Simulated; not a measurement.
# FeB2 (P6/mmm): exchange couplings and spin waves

Aim: map the magnet FeB2 (P6/mmm) on a Heisenberg model by the force theorem, and read spin waves, ordering temperature and anisotropy.

Program: an electronic-structure code. Level of theory: DFT PBE, scalar-relativistic, plane waves, PAW. These are calculated values, not measurements.

**1. Starting point**

Symmetry: P6/mmm, No. 191, hexagonal system. Conventional cell: a = 3.045 Å, b = 3.045 Å, c = 3.035 Å, α = 90.00°, β = 90.00°, γ = 120.00°. Fe (site symmetry 6/mmm) has 12 B at 2.32 Å as nearest neighbours. B (site symmetry -6m2) has 3 B at 1.76 Å and 6 Fe at 2.32 Å as nearest neighbours.

As a file:

```
CELL_PARAMETERS angstrom
3.04500 0.00000 0.00000
-1.52250 2.63705 0.00000
0.00000 0.00000 3.03500
ATOMIC_POSITIONS crystal
Fe 0.00000 0.00000 0.00000
B 0.33333 0.66667 0.50000
B 0.66667 0.33333 0.50000
```

The cell is the deposited one, not relaxed. At PBE, an earlier run found -11.83 GPa for this cell of 8.123 Å³/atom (12×12×12 mesh), no gap, moments in the atoms' spheres Fe 2.14; B 0.05 μB. The cell is stretched at this level.

**2. Exchange couplings, spin waves and anisotropy by the force theorem**

Contents of input.yaml:

```yaml
crystal:
  lattice:
    - [3.0450015936, 0.0, 0.0]
    - [-1.5225007968, 2.6370487346, 0.0]
    - [0.0, 0.0, 3.0350004466]
  atoms:
    - { symbol: Fe, position: [0.0, 0.0, 0.0], spin: 2.36 }
    - { symbol: B, position: [0.3333333333, 0.6666666667, 0.5] }
    - { symbol: B, position: [0.6666666667, 0.3333333333, 0.5] }
basis:
  ecutwfc: 420
  ecutrho_ratio: 4
kpoints:
  mp_grid: { grid: [12, 12, 10] }
  band_path:
    path:
      - [[0.0, 0.0, 0.0], [0.5, 0.0, 0.0], [0.33333333, 0.33333333, 0.0], [0.0, 0.0, 0.0], [0.0, 0.0, 0.5], [0.5, 0.0, 0.5], [0.33333333, 0.33333333, 0.5], [0.0, 0.0, 0.5]]
      - [[0.5, 0.0, 0.5], [0.5, 0.0, 0.0]]
      - [[0.33333333, 0.33333333, 0.5], [0.33333333, 0.33333333, 0.0]]
    npoints: 6
hamiltonian:
  xc: pbe
scf:
  occupations: { method: gaussian, width: 0.05 }
  lower_state_search: "off"
output:
  forces: true
  stress: true
  eigenvalues: true
  populations: true
  eigenstates:
    nscf_kmesh: { grid: [12, 12, 10] }
    top_band: c26
    exchange_couplings: { magnetic: [{ site: 0 }] }
    magnetocrystalline_anisotropy: {}
magnetization:
  spin_polarized: true
checkpoint:
  read: start.run
  write: ck
  compress: false
  write_wavefunctions: false
  write_every: 100000
```

start.run is the folder with the converged state of an earlier run on this cell.

Command:

```sh
> dft run input.yaml --threads 4 --pin off --max-ram 9216MiB --backend cpu --events-out ev --progress --plain --runs-dir out
```

Before running it: what results should come out? Wanted: strongest shell; highest spin wave on the path; mean-field ordering temperature; easy direction; anisotropy energy.

As calculated:

| quantity | value |
| --- | --- |
| strongest shell | Fe–Fe at 4.30 Å, J = 4.567 meV × 12 |
| highest spin wave on the path | 204.0 meV |
| mean-field ordering temperature | 525 K at q = (0.00, 0.00, 0.00) |
| easy direction | (0.00, 0.00, 1.00) |
| anisotropy energy | 1.015 meV/cell |

The shell that weighs most is Fe–Fe at 4.30 Å and favours parallel moments. No spin-wave energy is negative on the path. Mean-field theory leaves out fluctuations and tends to put the ordering too high. The program gives no random-phase temperature (mean unsettled). The couplings belong to the order typed, which need not be the compound's real one. The easy direction is (0.00, 0.00, 1.00), 1.015 meV per cell under the hardest one tried.

Of two timed runs behind this (PBE single point; inputs of 3 atoms), the shorter took 3.3 s of wall time and the longer 70 s, on 4 threads of Arm Neoverse V2. The hosts were shared with other jobs. The program was a development build.
